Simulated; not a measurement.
# CsTiCl3: a trial structure relaxed, part 2 of 4

Aim: relax CsTiCl3 from this start, tetragonal perovskite type (P4mm, No. 99), and see where it ends.

DFT PBEsol, scalar-relativistic, plane waves, PAW.

### Step 3. Rough relaxation on the coarse mesh (candidate A)

Input file input.yaml:

```yaml
crystal:
  lattice:
    - [5.0499367461, 0.0, 0.0]
    - [0.0, 5.0499367461, 0.0]
    - [0.0, 0.0, 5.1132191615]
  atoms:
    - { symbol: Cs, position: [0.0, 0.0, 0.0] }
    - { symbol: Ti, position: [0.5, 0.5, 0.515], spin: 1.51 }
    - { symbol: Cl, position: [0.5, 0.5, 0.975] }
    - { symbol: Cl, position: [0.0, 0.5, 0.485] }
    - { symbol: Cl, position: [0.5, 0.0, 0.485] }
basis:
  ecutwfc: 420
kpoints:
  mp_grid: { grid: [4, 4, 4] }
hamiltonian:
  xc: pbesol
scf:
  occupations: { method: gaussian, width: 0.1 }
  lower_state_search: "off"
output:
  forces: true
  stress: true
  eigenvalues: true
  populations: true
magnetization:
  spin_polarized: true
relax:
  adjacent_minimum: "off"
  f_tol: 0.04
  max_steps: 70
  cell: { stress_tol: 0.4 }
```

The run is started by

```sh
$ dft run input.yaml --threads 1 --pin off --max-ram 2560MiB --backend cpu --events-out ev --progress --plain --runs-dir out
```

The program printed:

```text
Warning: RAYON_NUM_THREADS=1 ignored (pool sized by the plan → 1); use --threads N
Engine: dft, aarch64-unknown-linux-gnu
[... 5 set-up lines as earlier in the session ...]
  exchange = pbesol_x
  correlation = pbesol_c
Crystal: 5 atoms, lattice volume = 130.397 Å³
Basis set: ecut = 420 eV, 2533 PW (Γ), exchange–correlation on 72×72×72 points (8 copies of the dense FFT grid, shifted against one another)
Bands: 27, of which v1, the nominal top of the filled ones, is band 21 counted from 1 (20 counted from 0)
Symmetry: 8 space group operations
Space group: P4mm (ITA 99), of the structure as read, at distance tolerance 5.1e-5 Å
Magnetic group: BNS 99.163 (UNI 823), of the structure as read, at distance tolerance 5.1e-5 Å
k-points: 18 of 64 (time reversal used)
Non-local potential: Cs, projectors of the file, l = 0: 3, l = 1: 2, l = 2: 2, l = 3: 2
Non-local potential: Ti, projectors of the file, l = 0: 3, l = 1: 2, l = 2: 3, l = 3: 1
Non-local potential: Cl, projectors of the file, l = 0: 2, l = 1: 2, l = 2: 2
PAW form: soft (Blöchl's): semilocal exchange-correlation on the pseudo side does not see the compensation charge
PAW frozen core: Cs, regenerated for the run's functional, and the local potential with it (the file was generated under x = pbe(κ = 0.804, μ = 0.2195149727645171), c = pbe(β = 0.06672455060314922))
PAW frozen core: Ti, regenerated for the run's functional, and the local potential with it (the file was generated under x = pbe(κ = 0.804, μ = 0.2195149727645171), c = pbe(β = 0.06672455060314922))
PAW frozen core: Cl, regenerated for the run's functional, and the local potential with it (the file was generated under x = pbe(κ = 0.804, μ = 0.2195149727645171), c = pbe(β = 0.06672455060314922))
PAW one-centre angular grid: Cs, 194 points (default); XC on 64 Gauss nodes
PAW one-centre angular grid: Ti, 590 points (default); XC on 64 Gauss nodes
PAW one-centre angular grid: Cl, 110 points (default); XC on 64 Gauss nodes
Initial density: superposition of atomic densities (chi_scale 0.1, normalization cell, long waves kept (reshape's long-wave potential 0.00 eV rms))
Starting moments: Σ|m| = 1.51 μB on 1 of 5 sites
Initial wavefunctions: pseudopotential atomic-orbital guess
Functional: x = pbesol(κ = 0.804, μ = 0.12345679012345678), c = pbesol(β = 0.046)
SCF iter   1: F=—  HF=-11253.396126 eV  |F-HF|=—  |Δ(HF+E_count)|=         —  Δρ=5.14e-2 (↑5.14e-2 ↓3.69e-2)  dr2=1.68e1  dr2_m=1.48e-1  M=1.993 μB ∫|m|=2.086 μB  β_m=1.00  ethr=3.10e-3  ⟨swp⟩=7.1  Hψ=4863  notcnv=0
preconditioner: auto → Kerker (q_TF=auto, 2.259 Å⁻¹)  [metal: Δε(μ)=0.037 eV  Ē_g=8.429 eV  σ=0.100 eV  W_gap=0.21  n_scr=26 (ndim 8)  ℏωp=18.4 eV  f_vac=0.000  D(μ)=4.25/eV (n_scr^D=26)]
spin=Collinear: Kerker preconditioning applied to the charge; magnetization (m = ρ↑ − ρ↓) channel mixes plain (no charge-response kernel on spin).
SCF iter   2: F=—  HF=-11250.893622 eV  |F-HF|=—  |Δ(HF+E_count)|=    2.50e0  Δρ=1.65e-2 (↑1.65e-2 ↓1.45e-2)  dr2=2.18e0  dr2_m=2.95e-2  M=2.000 μB ∫|m|=2.068 μB  β_m=1.00  ethr=3.10e-3  ⟨swp⟩=3.0  Hψ=2327  notcnv=0  defer=37
SCF iter   3: F=—  HF=-11250.493759 eV  |F-HF|=—  |Δ(HF+E_count)|=   4.00e-1  Δρ=9.31e-3 (↑9.31e-3 ↓7.45e-3)  dr2=6.64e-1  dr2_m=6.97e-3  M=2.000 μB ∫|m|=2.055 μB  β_m=0.30  ethr=3.10e-3  ⟨swp⟩=2.3  Hψ=1466  notcnv=0  defer=37
SCF iter   4: F=—  HF=-11250.295833 eV  |F-HF|=—  |Δ(HF+E_count)|=   1.98e-1  Δρ=7.12e-3 (↑7.12e-3 ↓4.58e-3)  dr2=2.25e-1  dr2_m=9.93e-3  M=2.000 μB ∫|m|=2.044 μB  β_m=0.30  ethr=1.58e-3  ⟨swp⟩=3.2  Hψ=2085  notcnv=0  defer=38
SCF iter   5: F=—  HF=-11250.252279 eV  |F-HF|=—  |Δ(HF+E_count)|=   4.36e-2  Δρ=3.05e-3 (↑2.10e-3 ↓3.05e-3)  dr2=3.93e-2  dr2_m=1.63e-3  M=2.000 μB ∫|m|=2.050 μB  β_m=1.00  ethr=5.37e-4  ⟨swp⟩=3.0  Hψ=1847  notcnv=0  defer=37
SCF iter   6: F=—  HF=-11250.251097 eV  |F-HF|=—  |Δ(HF+E_count)|=   1.18e-3  Δρ=2.41e-3 (↑2.41e-3 ↓1.88e-3)  dr2=2.26e-2  dr2_m=1.98e-4  M=2.000 μB ∫|m|=2.055 μB  β_m=1.00  ethr=9.36e-5  ⟨swp⟩=2.1  Hψ=1624  notcnv=0  defer=37
SCF iter   7: F=—  HF=-11250.251239 eV  |F-HF|=—  |Δ(HF+E_count)|=   1.43e-4  Δρ=1.53e-3 (↑1.53e-3 ↓5.67e-4)  dr2=7.27e-3  dr2_m=4.37e-4  M=2.000 μB ∫|m|=2.052 μB  β_m=0.30  ethr=5.37e-5  ⟨swp⟩=2.0  Hψ=1970  notcnv=0  defer=37
SCF iter   8: F=—  HF=-11250.250908 eV  |F-HF|=—  |Δ(HF+E_count)|=   3.31e-4  Δρ=9.32e-4 (↑9.32e-4 ↓4.42e-4)  dr2=3.06e-3  dr2_m=1.18e-4  M=2.000 μB ∫|m|=2.052 μB  β_m=0.30  ethr=1.73e-5  ⟨swp⟩=1.4  Hψ=1176  notcnv=0  defer=37
SCF iter   9: F=—  HF=-11250.250515 eV  |F-HF|=—  |Δ(HF+E_count)|=   3.93e-4  Δρ=2.32e-4 (↑2.32e-4 ↓2.00e-4)  dr2=1.59e-4  dr2_m=5.22e-6  M=2.000 μB ∫|m|=2.053 μB  β_m=1.00  ethr=7.28e-6  ⟨swp⟩=2.1  Hψ=1736  notcnv=0  defer=37
SCF iter  10: F=—  HF=-11250.250857 eV  |F-HF|=—  |Δ(HF+E_count)|=   3.42e-4  Δρ=1.14e-4 (↑1.14e-4 ↓7.37e-5)  dr2=6.85e-5  dr2_m=1.21e-6  M=2.000 μB ∫|m|=2.053 μB  β_m=0.30  ethr=3.79e-7  ⟨swp⟩=2.6  Hψ=1689  notcnv=0  defer=37
SCF iter  11: F=—  HF=-11250.250969 eV  |F-HF|=—  |Δ(HF+E_count)|=   1.12e-4  Δρ=5.17e-5 (↑5.17e-5 ↓5.01e-5)  dr2=1.19e-5  dr2_m=1.54e-7  M=2.000 μB ∫|m|=2.053 μB  β_m=0.30  ethr=1.63e-7  ⟨swp⟩=2.6  Hψ=1542  notcnv=0  defer=37
Mixer restart at iter 11: flushing history
spin-set hold released at iteration 11 (settled: charge residual and site-moment steps within their bounds): the magnetisation degrees of freedom join the quasi-Newton model from the next iteration; the mixer history was flushed
SCF iter  12: F=—  HF=-11250.251026 eV  |F-HF|=—  |Δ(HF+E_count)|=   5.75e-5  Δρ=4.03e-5 (↑4.03e-5 ↓3.82e-5)  dr2=8.68e-6  dr2_m=1.44e-7  M=2.000 μB ∫|m|=2.053 μB  β_m=0.65  ethr=2.84e-8  ⟨swp⟩=1.7  Hψ=1299  notcnv=0  defer=37
SCF iter  13: F=—  HF=-11250.251142 eV  |F-HF|=—  |Δ(HF+E_count)|=   1.16e-4  Δρ=1.31e-5 (↑1.31e-5 ↓1.15e-5)  dr2=1.54e-6  dr2_m=1.96e-8  M=2.000 μB ∫|m|=2.053 μB  β_m=0.76  ethr=2.07e-8  ⟨swp⟩=2.0  Hψ=1658  notcnv=0  defer=37
SCF iter  14: F=—  HF=-11250.251143 eV  |F-HF|=—  |Δ(HF+E_count)|=   1.17e-6  Δρ=7.26e-6 (↑7.26e-6 ↓6.34e-6)  dr2=7.05e-7  dr2_m=2.96e-9  M=2.000 μB ∫|m|=2.053 μB  β_m=0.88  ethr=3.66e-9  ⟨swp⟩=2.3  Hψ=1445  notcnv=0  defer=37
SCF iter  15: F=-11250.251144 eV  HF=-11250.251144 eV  |F-HF|=1.30e-8  |Δ(HF+E_count)|=   5.53e-7  Δρ=2.46e-6 (↑2.46e-6 ↓2.17e-6)  dr2=7.60e-8  dr2_m=1.02e-9  M=2.000 μB ∫|m|=2.053 μB  ethr=2.38e-10  ⟨swp⟩=7.7  Hψ=4811  notcnv=0
SCF 1 converged in 15 iterations: F = -11250.251144 eV  dr2 = 7.60e-8
relax step   1: F+E_penalty+E_count = -11250.25114397 eV  Δ(F+E_penalty+E_count) = +0.000e0 eV  max|allowed force component| = 9.076e-1 eV/Å  Δτ_max = 0.0000 Å  P = -1.006 GPa  Ω = 130.397 Å³  (15 SCF iters, dr2 threshold 1.00e-7 eV, accepted)
Crystal: 5 atoms, lattice volume = 125.853 Å³
Basis set: ecut = 420 eV, 2517 PW (Γ), exchange–correlation on 72×72×72 points (8 copies of the dense FFT grid, shifted against one another)
Initial density: handed on by an earlier stage of this run
Starting moments: Σ|m| = 1.51 μB on 1 of 5 sites; this step starts from the density that it was given
Initial wavefunctions: those handed on with the density
iter 1 solved again at ethr=3.46e-5 eV; its pass at ethr=3.10e-3 eV (dr2=1.46e-2 eV) is discarded
SCF iter   1: F=—  HF=-11250.334991 eV  |F-HF|=—  |Δ(HF+E_count)|=         —  Δρ=2.04e-3 (↑2.04e-3 ↓1.45e-3)  dr2=1.46e-2  dr2_m=1.18e-3  M=2.000 μB ∫|m|=2.044 μB  β_m=0.30  ethr=3.46e-5  ⟨swp⟩=1.7  Hψ=5435  notcnv=0
preconditioner: auto → Kerker (q_TF=auto, 2.272 Å⁻¹)  [metal: Δε(μ)=0.101 eV  Ē_g=10.126 eV  σ=0.100 eV  W_gap=0.46  n_scr=26 (ndim 8)  ℏωp=18.7 eV  f_vac=0.012  D(μ)=2.98/eV (n_scr^D=18)]
spin=Collinear: Kerker preconditioning applied to the charge; magnetization (m = ρ↑ − ρ↓) channel mixes plain (no charge-response kernel on spin).
SCF iter   2: F=—  HF=-11250.333877 eV  |F-HF|=—  |Δ(HF+E_count)|=   1.11e-3  Δρ=1.51e-3 (↑1.51e-3 ↓1.06e-3)  dr2=7.99e-3  dr2_m=6.32e-4  M=2.000 μB ∫|m|=2.044 μB  β_m=0.65  ethr=3.46e-5  ⟨swp⟩=1.0  Hψ=972  notcnv=0
SCF iter   3: F=—  HF=-11250.332491 eV  |F-HF|=—  |Δ(HF+E_count)|=   1.39e-3  Δρ=2.17e-4 (↑2.16e-4 ↓2.17e-4)  dr2=3.91e-4  dr2_m=1.34e-6  M=2.000 μB ∫|m|=2.044 μB  β_m=0.69  ethr=1.90e-5  ⟨swp⟩=2.6  Hψ=1663  notcnv=0
SCF iter   4: F=—  HF=-11250.332443 eV  |F-HF|=—  |Δ(HF+E_count)|=   4.79e-5  Δρ=1.01e-4 (↑1.01e-4 ↓9.89e-5)  dr2=5.42e-5  dr2_m=2.15e-6  M=2.000 μB ∫|m|=2.044 μB  β_m=0.85  ethr=9.32e-7  ⟨swp⟩=2.3  Hψ=1563  notcnv=0
SCF iter   5: F=—  HF=-11250.332465 eV  |F-HF|=—  |Δ(HF+E_count)|=   2.27e-5  Δρ=3.20e-5 (↑3.20e-5 ↓2.30e-5)  dr2=7.07e-6  dr2_m=1.35e-7  M=2.000 μB ∫|m|=2.044 μB  β_m=0.92  ethr=1.29e-7  ⟨swp⟩=2.6  Hψ=1704  notcnv=0
SCF iter   6: F=—  HF=-11250.332468 eV  |F-HF|=—  |Δ(HF+E_count)|=   2.66e-6  Δρ=8.48e-6 (↑8.46e-6 ↓8.48e-6)  dr2=7.02e-7  dr2_m=9.61e-9  M=2.000 μB ∫|m|=2.044 μB  β_m=0.96  ethr=1.68e-8  ⟨swp⟩=2.0  Hψ=1443  notcnv=0
SCF iter   7: F=-11250.332468 eV  HF=-11250.332468 eV  |F-HF|=1.91e-8  |Δ(HF+E_count)|=   2.47e-7  Δρ=3.26e-6 (↑3.26e-6 ↓2.59e-6)  dr2=9.66e-8  dr2_m=1.30e-9  M=2.000 μB ∫|m|=2.044 μB  ethr=1.19e-9  ⟨swp⟩=5.9  Hψ=3806  notcnv=0
SCF 2 converged in 7 iterations: F = -11250.332468 eV  dr2 = 9.66e-8
relax step   2: F+E_penalty+E_count = -11250.33246826 eV  Δ(F+E_penalty+E_count) = -8.132e-2 eV  max|allowed force component| = 5.538e-1 eV/Å  Δτ_max = 0.0781 Å  P = -0.176 GPa  Ω = 125.853 Å³  energy of the carried Pulay correction = +1.070e-4 eV  (7 SCF iters, dr2 threshold 5.00e-7 eV, accepted)
Crystal: 5 atoms, lattice volume = 124.954 Å³
Basis set: ecut = 420 eV, 2469 PW (Γ), exchange–correlation on 72×72×72 points (8 copies of the dense FFT grid, shifted against one another)
iter 1 solved again at ethr=2.38e-4 eV; its pass at ethr=3.10e-3 eV (dr2=1.00e-1 eV) is discarded
SCF iter   1: F=—  HF=-11250.374086 eV  |F-HF|=—  |Δ(HF+E_count)|=         —  Δρ=6.78e-3 (↑6.78e-3 ↓4.06e-3)  dr2=1.00e-1  dr2_m=1.73e-2  M=2.000 μB ∫|m|=2.041 μB  β_m=0.30  ethr=2.38e-4  ⟨swp⟩=1.0  Hψ=4999  notcnv=0
preconditioner: auto → Kerker (q_TF=auto, 2.275 Å⁻¹)  [metal: Δε(μ)=0.104 eV  Ē_g=10.172 eV  σ=0.100 eV  W_gap=0.48  n_scr=26 (ndim 8)  ℏωp=18.8 eV  f_vac=0.012  D(μ)=2.62/eV (n_scr^D=18)]
spin=Collinear: Kerker preconditioning applied to the charge; magnetization (m = ρ↑ − ρ↓) channel mixes plain (no charge-response kernel on spin).
SCF iter   2: F=—  HF=-11250.370876 eV  |F-HF|=—  |Δ(HF+E_count)|=   3.21e-3  Δρ=4.90e-3 (↑4.90e-3 ↓2.81e-3)  dr2=5.50e-2  dr2_m=8.79e-3  M=2.000 μB ∫|m|=2.041 μB  β_m=0.65  ethr=2.38e-4  ⟨swp⟩=1.2  Hψ=978  notcnv=0
SCF iter   3: F=—  HF=-11250.364947 eV  |F-HF|=—  |Δ(HF+E_count)|=   5.93e-3  Δρ=3.79e-4 (↑3.49e-4 ↓3.79e-4)  dr2=1.06e-3  dr2_m=5.36e-6  M=2.000 μB ∫|m|=2.041 μB  β_m=0.77  ethr=1.31e-4  ⟨swp⟩=2.0  Hψ=1722  notcnv=0
SCF iter   4: F=—  HF=-11250.364803 eV  |F-HF|=—  |Δ(HF+E_count)|=   1.45e-4  Δρ=1.70e-4 (↑1.70e-4 ↓1.50e-4)  dr2=1.85e-4  dr2_m=5.92e-6  M=2.000 μB ∫|m|=2.041 μB  β_m=0.83  ethr=2.53e-6  ⟨swp⟩=2.5  Hψ=1603  notcnv=0
SCF iter   5: F=—  HF=-11250.364775 eV  |F-HF|=—  |Δ(HF+E_count)|=   2.80e-5  Δρ=7.79e-5 (↑7.79e-5 ↓5.25e-5)  dr2=3.27e-5  dr2_m=1.02e-6  M=2.000 μB ∫|m|=2.041 μB  β_m=0.84  ethr=4.40e-7  ⟨swp⟩=2.1  Hψ=1601  notcnv=0
SCF iter   6: F=—  HF=-11250.364774 eV  |F-HF|=—  |Δ(HF+E_count)|=   8.30e-7  Δρ=2.27e-5 (↑2.27e-5 ↓2.11e-5)  dr2=4.34e-6  dr2_m=2.81e-8  M=2.000 μB ∫|m|=2.041 μB  β_m=0.92  ethr=7.78e-8  ⟨swp⟩=2.3  Hψ=1714  notcnv=0
SCF iter   7: F=—  HF=-11250.364775 eV  |F-HF|=—  |Δ(HF+E_count)|=   8.72e-7  Δρ=6.90e-6 (↑6.62e-6 ↓6.90e-6)  dr2=5.30e-7  dr2_m=3.25e-9  M=2.000 μB ∫|m|=2.041 μB  β_m=0.96  ethr=1.03e-8  ⟨swp⟩=2.6  Hψ=1588  notcnv=0
SCF iter   8: F=-11250.364775 eV  HF=-11250.364775 eV  |F-HF|=6.82e-9  |Δ(HF+E_count)|=   1.41e-7  Δρ=2.04e-6 (↑2.01e-6 ↓2.04e-6)  dr2=4.63e-8  dr2_m=3.82e-10  M=2.000 μB ∫|m|=2.041 μB  ethr=1.19e-9  ⟨swp⟩=5.6  Hψ=3556  notcnv=0
SCF 3 converged in 8 iterations: F = -11250.364775 eV  dr2 = 4.63e-8
relax step   3: F+E_penalty+E_count = -11250.36477491 eV  Δ(F+E_penalty+E_count) = -3.231e-2 eV  max|allowed force component| = 1.508e-2 eV/Å  Δτ_max = 0.0924 Å  P = -0.021 GPa  Ω = 124.954 Å³  energy of the carried Pulay correction = +1.286e-4 eV  (8 SCF iters, dr2 threshold 5.00e-7 eV, accepted)
Initial wavefunctions: pseudopotential atomic-orbital guess (no wavefunctions were taken with the density)
iter 1 solved again at ethr=1.31e-8 eV; its pass at ethr=3.10e-3 eV (dr2=5.50e-6 eV) is discarded
SCF iter   1: F=—  HF=-11250.364652 eV  |F-HF|=—  |Δ(HF+E_count)|=         —  Δρ=1.05e-5 (↑8.26e-6 ↓1.05e-5)  dr2=7.79e-8  dr2_m=2.98e-8  M=2.000 μB ∫|m|=2.041 μB  β_m=0.30  ethr=1.31e-8  ⟨swp⟩=3.4  Hψ=7655  notcnv=0
preconditioner: auto → Kerker (q_TF=auto, 2.275 Å⁻¹)  [metal: Δε(μ)=0.108 eV  Ē_g=10.191 eV  σ=0.100 eV  W_gap=0.49  n_scr=26 (ndim 8)  ℏωp=18.8 eV  f_vac=0.013  D(μ)=2.61/eV (n_scr^D=18)]
spin=Collinear: Kerker preconditioning applied to the charge; magnetization (m = ρ↑ − ρ↓) channel mixes plain (no charge-response kernel on spin).
SCF iter   2: F=—  HF=-11250.364646 eV  |F-HF|=—  |Δ(HF+E_count)|=   6.15e-6  Δρ=7.47e-6 (↑5.95e-6 ↓7.47e-6)  dr2=5.18e-8  dr2_m=1.52e-8  M=2.000 μB ∫|m|=2.041 μB  β_m=0.65  ethr=1.85e-10  ⟨swp⟩=1.8  Hψ=1136  notcnv=0
SCF iter   3: F=—  HF=-11250.364646 eV  |F-HF|=—  |Δ(HF+E_count)|=   6.31e-8  Δρ=1.04e-6 (↑1.04e-6 ↓8.00e-7)  dr2=1.13e-8  dr2_m=1.25e-10  M=2.000 μB ∫|m|=2.041 μB  β_m=0.72  ethr=1.23e-10  ⟨swp⟩=2.6  Hψ=1726  notcnv=0
SCF iter   4: F=—  HF=-11250.364646 eV  |F-HF|=—  |Δ(HF+E_count)|=   1.18e-9  Δρ=5.85e-7 (↑5.85e-7 ↓5.70e-7)  dr2=4.83e-9  dr2_m=4.50e-11  M=2.000 μB ∫|m|=2.041 μB  β_m=0.86  ethr=2.69e-11  ⟨swp⟩=1.4  Hψ=1000  notcnv=0
SCF iter   5: F=-11250.364646 eV  HF=-11250.364646 eV  |F-HF|=2.00e-11  |Δ(HF+E_count)|=  8.66e-10  Δρ=2.02e-7 (↑2.02e-7 ↓1.56e-7)  dr2=2.47e-10  dr2_m=5.71e-12  M=2.000 μB ∫|m|=2.041 μB  ethr=7.62e-12  ⟨swp⟩=4.8  Hψ=3378  notcnv=0
SCF 4 converged in 5 iterations: F = -11250.364646 eV  dr2 = 2.47e-10
relax step   4: F+E_penalty+E_count = -11250.36464581 eV  Δ(F+E_penalty+E_count) = +1.291e-4 eV  max|allowed force component| = 1.509e-2 eV/Å  Δτ_max = 0.0000 Å  P = -0.020 GPa  Ω = 124.954 Å³  stress off target by 1.61e-1 GPa  SCF on the basis re-selected at this cell (its energy is not comparable with the rows above)  (5 SCF iters)
basis re-selected at this cell: Δ(F+E_penalty+E_count) = +1.291e-4 eV, ΔP = +0.001 GPa vs the last step (what re-selecting the basis moved, of the pressure what is left beyond the Pulay correction that the steps carried, after the strain that the cell walked since its last selection, with what the two solves' SCF thresholds leave and, on support functions, any second-order correction that the steps lacked; it is no measure of the basis error at this ecutwfc). This SCF's stress stands 1.61e-1 GPa from its target on what of the cell is left free (relax.cell.stress_tol is 4.00e-1 GPa) and its largest allowed force component is 1.51e-2 eV/Å (relax.f_tol is 4.00e-2 eV/Å): within both
SCF converged after 5 iterations
Magnetization: 2.0000 μB (22.0000 up, 20.0000 down)
Absolute magnetization: 2.0393 μB (∫|ρ↑−ρ↓|, with the PAW one-centre terms)
Spin contamination: 0.0067 ħ² per cell (⟨S²⟩ above its minimum at these occupations)
Per-site moments (μB) at R_I (Å): [(0.004323412941047038, 1.4562803765132184), (1.4294837117319699, 1.025248312573177), (0.011025929405640024, 1.025248312573177), (0.01257972729256025, 1.0335508847930046), (0.012579727292560135, 1.0335508847930046)]
Free energy (F): -11250.364646 eV
Harris-Foulkes:  -11250.364646 eV  (|F-HF|=2.00e-11)
Internal energy: -11250.351598 eV  (E = F + TS)
E sigma→0 (E₀):  -11250.358122 eV
Entropy (-TS):   -0.013048 eV (-2.610 meV/atom)
Fermi energy:    8.016613 eV
--- Per-component energies (eV) ---
  E_band       = -279.756657
  E_kinetic    = 900.428127
  E_local      = -2204.772771  (includes V_loc(G=0)·N_el)
  E_nonlocal   = 131.753524
  E_hartree    = 846.581989
  E_xc         = -588.262322
  E_vxc        = -613.167992  (∫ρ·V_xc dr)
  E_paw        = -7933.756876  (= ΣΔE_a)
  E_vpaw       = -187.162089  (= ΣTr[D̂ρ^β])
  E_aug_tail   = 0.000385  (compensation charges beyond the density's cutoff)
  E_ewald      = -2402.842494
  E_core_change = 0.518841  (= ΣΔE_core)
  E_smearing   = -0.013048  (= −TS)
  E_closure    = -0.000000  (closes the sum)
  Σ components = -11250.364646   (vs F -11250.364646, Δ=0.00e0)
--- Forces (eV/Å), atoms counted from 1 ---
  atom   1  Cs     0.00000000     0.00000000    -0.00011097
  atom   2  Ti     0.00000000    -0.00000000    -0.01509321
  atom   3  Cl    -0.00000000    -0.00000000     0.00888253
  atom   4  Cl     0.00000000     0.00000000     0.00315880
  atom   5  Cl    -0.00000000     0.00000000     0.00315880
  max |Σ_I F_I| component: 4.05e-6 eV/Å
--- Stress (GPa, compression-positive) ---
       -0.110230      -0.000000      -0.000000
       -0.000000      -0.110230      -0.000000
       -0.000000      -0.000000       0.160544
  P = ⅓ Tr σ = -0.0200 GPa (-0.200 kbar)
--- Band table (eV; the first three rows and the last of 36) ---
  k-point 0 ↑: bands = ["-49.9360", "-26.3734", "-26.3671", "-26.3671", "-14.3760", "-9.4298", "-8.7638", "-8.7426", "-1.3874", "-1.3874", "-1.3769", "1.7710", "1.7829", "1.7829", "3.3033", "3.3033", "3.3175", "3.8712", "3.8712", "3.8734", "6.9289", "6.9289", "6.9350", "8.3057", "8.3070", "10.0118", "10.3355"]
  k-point 1 ↑: bands = ["-49.9360", "-26.3760", "-26.3670", "-26.3670", "-14.3652", "-9.3530", "-8.8132", "-8.7376", "-1.3256", "-1.3256", "-1.2814", "1.4741", "1.7761", "1.7761", "3.0804", "3.0804", "3.1661", "3.1800", "3.6733", "3.6733", "6.9698", "7.4681", "7.4681", "8.3100", "8.7840", "10.9724", "11.0590"]
  k-point 2 ↑: bands = ["-49.9360", "-26.3786", "-26.3670", "-26.3670", "-14.3544", "-9.2671", "-8.8698", "-8.7325", "-1.2593", "-1.2593", "-1.1823", "1.2213", "1.7503", "1.7503", "2.6103", "2.9038", "2.9038", "3.0265", "3.5010", "3.5010", "7.0056", "7.9868", "7.9868", "8.3139", "9.0061", "11.8728", "11.9658"]
  k-point 17 ↓: bands = ["-48.4545", "-24.9029", "-24.8867", "-24.8867", "-14.3286", "-8.8365", "-8.8025", "-8.8025", "-1.6508", "-1.6420", "-1.6420", "0.2760", "2.0817", "2.1214", "2.5143", "2.5143", "2.5626", "4.1122", "4.1206", "4.1206", "10.1502", "10.1524", "10.1524", "11.1093", "11.1189", "11.1189", "11.6900"]
--- Relaxed structure (3 steps of the walk, 3 accepted, 1 SCFs on fresh bases) ---
  F+E_penalty+E_count = -11250.36464581 eV   max|allowed force component| = 1.509e-2 eV/Å   (the final SCF, on the basis selected at the relaxed cell)
  cell:  # Å, volume = 124.9539 Å³
    - [5.011146412072536, -1.0548734262746517e-33, -2.95706331171276e-17]
    - [-1.0548734262746517e-33, 5.011146412072536, -1.9179516841357306e-33]
    - [-2.994119242957923e-17, -1.9419861664064918e-33, 4.975945467323753]
  atoms:
    - { symbol: Cs, position: [-1.6029354579500026e-18, 7.627540863257769e-36, -0.008148155114280074] }
    - { symbol: Ti, position: [0.49999999999999994, 0.49999999999999994, 0.4926512346843898] }
    - { symbol: Cl, position: [0.49999999999999994, 0.49999999999999994, 0.9921443402749581] }
    - { symbol: Cl, position: [1.3133846794318798e-18, 0.49999999999999994, 0.4916762900774658] }
    - { symbol: Cl, position: [0.49999999999999994, 7.627540863257745e-36, 0.4916762900774658] }
--- Löwdin populations: 5 sites ---
  site symbol       q [e]    m [muB]
     0     Cs      8.2462     0.0052
     1     Ti     11.2574     1.9255
     2     Cl      7.4233    -0.0024
     3     Cl      7.4339    -0.0001
     4     Cl      7.4339    -0.0001
  spilling = 0.004891 (of n_electrons = 42.000000)
```

Wall time 48 s (1 thread of Arm Neoverse V2, shared host); peak memory 0.42 GiB.

The steps of the relaxation:

```
step  E - E(step 1) (eV/cell)  largest force component (eV/Å)  pressure (GPa)  volume (Å³)
   1                   0.0000                          0.9076           -1.01       130.40
   2                  -0.0813                          0.5538           -0.18       125.85
   3                  -0.1136                          0.0151           -0.02       124.95
   4                  -0.1135                          0.0151           -0.02       124.95
```

Step 1 is the start. Step 4 repeats the geometry before it on a plane-wave basis chosen anew for that cell, so its energy need not be comparable with the rows above.

|  | before | after | change |
| --- | --- | --- | --- |
| a (Å) | 5.050 | 5.011 | -0.8 % |
| b (Å) | 5.050 | 5.011 | -0.8 % |
| c (Å) | 5.113 | 4.976 | -2.7 % |
| volume (Å³/atom) | 26.08 | 24.99 | -4.2 % |
| shortest distance (Å) | 2.352 | 2.485 | +5.7 % |
| space group (0.01 Å) | P4mm | P4/mmm | changed |

The run keeps the 8 symmetry operations of the start, so it could not have lowered the symmetry.

Per atom:

```tsv
atom	moment in the atom's sphere (μB)	Löwdin electrons
Cs1	0.00	8.25
Ti2	1.43	11.26
Cl3	0.01	7.42
Cl4	0.01	7.43
Cl5	0.01	7.43
```

The Löwdin counts miss 0.21 of the 42 electrons, which the atomic orbitals do not span, so they are no charges.

(Continued in part 3 of 4.)
